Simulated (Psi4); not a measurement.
**GeClF (SMILES [F][Ge][Cl]) at BHLYP/def2-TZVP**

What is the vertical singlet–triplet gap of GeClF at BHLYP/def2-TZVP? 

The calculation is run with Psi4 1.11.

### Step 1. The system as given

GeClF has 3 atoms, charge 0, and is taken as a singlet. As SMILES, `[F][Ge][Cl]`. The shape is that of a PBE0-D4/def2-TZVP optimisation.

Bond lengths: F1–Ge2 1.748 Å, Ge2–Cl3 2.180 Å. Angles: F1–Ge2–Cl3 98.3°.

### Step 2. Energy and gradient at BHLYP/def2-TZVP

clfge.inp reads:

```
memory 2200 mb

molecule system {
  F
  Ge 1 r2
  Cl 2 r3 1 a3

  r2 = 1.748003
  r3 = 2.179677
  a3 = 98.34974
  units angstrom
  symmetry c1
  no_reorient
  no_com
}

set {
  basis def2-TZVP
  puream true
  e_convergence 1e-09
  d_convergence 1e-08
  scf_type pk
  dft_radial_points 99
  dft_spherical_points 590
}

E, wfn = gradient('bhhlyp', return_wfn=True)
oeprop(wfn, 'MULLIKEN_CHARGES', 'WIBERG_LOWDIN_INDICES', 'MAYER_INDICES', title='BHHLYP')
```

Started as:

```console
psi4 -n 1 clfge.inp clfge.out
```

clfge.out:

```text
[...]
  Running in c1 symmetry.
[...]
  Nuclear repulsion =  246.377398601329787
[...]
  Multiplicity = 1
[...]
  Nalpha       = 29
  Nbeta        = 29
[...]
    Number of basis functions: 116
[...]
   @RKS iter   1: -2635.90361576874147   -2.78012e+00   2.44848e-02 ADIIS/DIIS
[...]
   @RKS iter  12: -2637.13466079945783   -2.72848e-12   3.77667e-09 DIIS
[...]
    Orbital Energies [Eh]
    ---------------------
    Doubly Occupied:
       1A   -401.294459     2A   -102.788102     3A    -50.746034
       4A    -45.103120     5A    -45.101511     6A    -45.100639
       7A    -25.283496     8A     -9.876272     9A     -7.524538
      10A     -7.522529    11A     -7.521559    12A     -6.655727
      13A     -4.755003    14A     -4.750308    15A     -4.747242
      16A     -1.452654    17A     -1.443664    18A     -1.443493
      19A     -1.440681    20A     -1.436328    21A     -1.305961
      22A     -0.929471    23A     -0.622245    24A     -0.517159
      25A     -0.510181    26A     -0.488043    27A     -0.398021
      28A     -0.392457    29A     -0.349229
[...]
  @RKS Final Energy: -2637.13466079945783
   => Energetics <=
    Nuclear Repulsion Energy =            246.3773986013297872
    One-Electron Energy =               -4161.2678446404624992
    Two-Electron Energy =                1338.0184506767989205
    DFT Exchange-Correlation Energy =     -60.2626654371243333
    Empirical Dispersion Energy =           0.0000000000000000
    VV10 Nonlocal Energy =                  0.0000000000000000
    Total Energy =                      -2637.1346607994582882
[...]
 Multipole Moments:
 ------------------------------------------------------------------------------------
     Multipole            Electronic (a.u.)      Nuclear  (a.u.)        Total (a.u.)
 ------------------------------------------------------------------------------------
 L = 1.  Multiply by 2.5417464519 to convert [e a0] to [Debye]
 Dipole X            :         -5.3602872            4.6496097           -0.7106775
 Dipole Y            :         -1.2453692            0.5854862           -0.6598830
 Dipole Z            :         -0.0000000            0.0000000           -0.0000000
 Magnitude           :                                                    0.9697980
[...]
  -Total Gradient:
     Atom            X                  Y                   Z
    ------   -----------------  -----------------  -----------------
       1       -0.000390791946     0.006358708253    -0.000000000000
       2        0.000171890464    -0.006033653473     0.000000000000
       3        0.000187498163    -0.000316727549     0.000000000000
[...]
  Mulliken Charges: (a.u.)
   Center  Symbol    Alpha    Beta     Spin     Total
       1     F     4.70381  4.70381  0.00000 -0.40762
       2    GE    15.62711 15.62711  0.00000  0.74577
       3    CL     8.66908  8.66908  0.00000 -0.33815
   Total alpha = 29.00000, Total beta = 29.00000, Total charge = -0.00000
  Mayer Bond Indices:
[...]
```

Wall time 23 s (1 thread of Intel Xeon Platinum 8488C (Sapphire Rapids), shared host); peak memory 0.72 GiB.

### Step 3. The triplet, same level

run.py reads:

```python
import psi4

psi4.set_memory('2200 MB')
psi4.set_num_threads(1)
psi4.core.set_output_file('output.dat', False)

geom = psi4.geometry("""
0 3
F      0.110400     1.418700     0.206200
Ge    -0.762800     0.035600    -0.410300
Cl     0.641600    -1.519100     0.191000
symmetry c1
""")

psi4.set_options({
    'basis': 'def2-TZVP',
    'reference': 'uks',
    'puream': True,
    'e_convergence': 1e-09,
    'd_convergence': 1e-08,
    'scf_type': 'pk',
    'dft_radial_points': 99,
    'dft_spherical_points': 590,
    'maxiter': 100,
})

e = psi4.gradient("bhhlyp", molecule=geom)
print('gradient / Eh bohr^-1')
print(e.np.round(6))
```

Started as:

```console
python run.py
```

output.dat, cut to the lines that bear on the results:

```text
[...]
  Running in c1 symmetry.
[...]
  Nuclear repulsion =  246.377351934708940
[...]
  Multiplicity = 3
[...]
  Nalpha       = 30
  Nbeta        = 28
[...]
    Number of basis functions: 116
[...]
   @UKS iter   1: -2635.44291062461707   -2.31941e+00   2.55892e-02 DIIS/ADIIS
[...]
   @UKS iter  17: -2637.01677690091219   -9.09495e-12   6.01067e-09 DIIS
[...]
   @S^2 Observed:                2.007863108E+00
[...]
  @UKS Final Energy: -2637.01677690091219
   => Energetics <=
    Nuclear Repulsion Energy =            246.3773519347089405
    One-Electron Energy =               -4160.5167593762907927
    Two-Electron Energy =                1337.3651305369069178
    DFT Exchange-Correlation Energy =     -60.2424999962369085
    Empirical Dispersion Energy =           0.0000000000000000
    VV10 Nonlocal Energy =                  0.0000000000000000
    Total Energy =                      -2637.0167769009121912
  UHF NO Occupations:
  HONO-2 :   28  A 1.9975701
  HONO-1 :   29  A 1.0000000
[...]
 Multipole Moments:
 ------------------------------------------------------------------------------------
     Multipole            Electronic (a.u.)      Nuclear  (a.u.)        Total (a.u.)
 ------------------------------------------------------------------------------------
 L = 1.  Multiply by 2.5417464519 to convert [e a0] to [Debye]
 Dipole X            :         -4.9366080            4.0496531           -0.8869549
 Dipole Y            :          2.0981105           -2.3583850           -0.2602744
 Dipole Z            :          0.0000000            0.0000000            0.0000000
 Magnitude           :                                                    0.9243548
[...]
  -Total Gradient:
     Atom            X                  Y                   Z
    ------   -----------------  -----------------  -----------------
       1        0.014127704584    -0.001141411980    -0.000000000000
       2       -0.023928616030    -0.002529089661    -0.000000000001
       3        0.009781014431     0.003696172151    -0.000000000000
[...]
```

Standard output:

```text
gradient / Eh bohr^-1
[[ 0.014128 -0.001141 -0.      ]
 [-0.023929 -0.002529 -0.      ]
 [ 0.009781  0.003696 -0.      ]]
```

It took 32 s on 1 thread of Intel Xeon Platinum 8488C (Sapphire Rapids), shared host; peak memory 0.72 GiB.

### Step 4. Results

Level: BHLYP/def2-TZVP.

| quantity | value |
| --- | --- |
| singlet: total energy | -2637.13466 Eh |
| singlet: dipole moment | 2.46 D |
| singlet: HOMO energy | -9.50 eV |
| singlet: LUMO energy | -2.03 eV |
| singlet: HOMO–LUMO gap | 7.47 eV |
| singlet: largest force on an atom | 0.328 eV/Å |
| triplet: total energy | -2637.01678 Eh |
| triplet: dipole moment | 2.35 D |
| triplet: HOMO energy (highest over α and β) | -6.37 eV |
| triplet: LUMO energy (lowest over α and β) | -5.28 eV |
| triplet: ⟨S²⟩ | 2.008 |
| triplet: largest force on an atom | 1.237 eV/Å |
| vertical energy of the triplet above the singlet | 3.208 eV |

In words: At this shape the triplet lies 3.21 eV (310 kJ/mol) above the singlet. The largest force (singlet) is 0.33 eV/Å: the shape isn't a stationary point for this species at this level. 
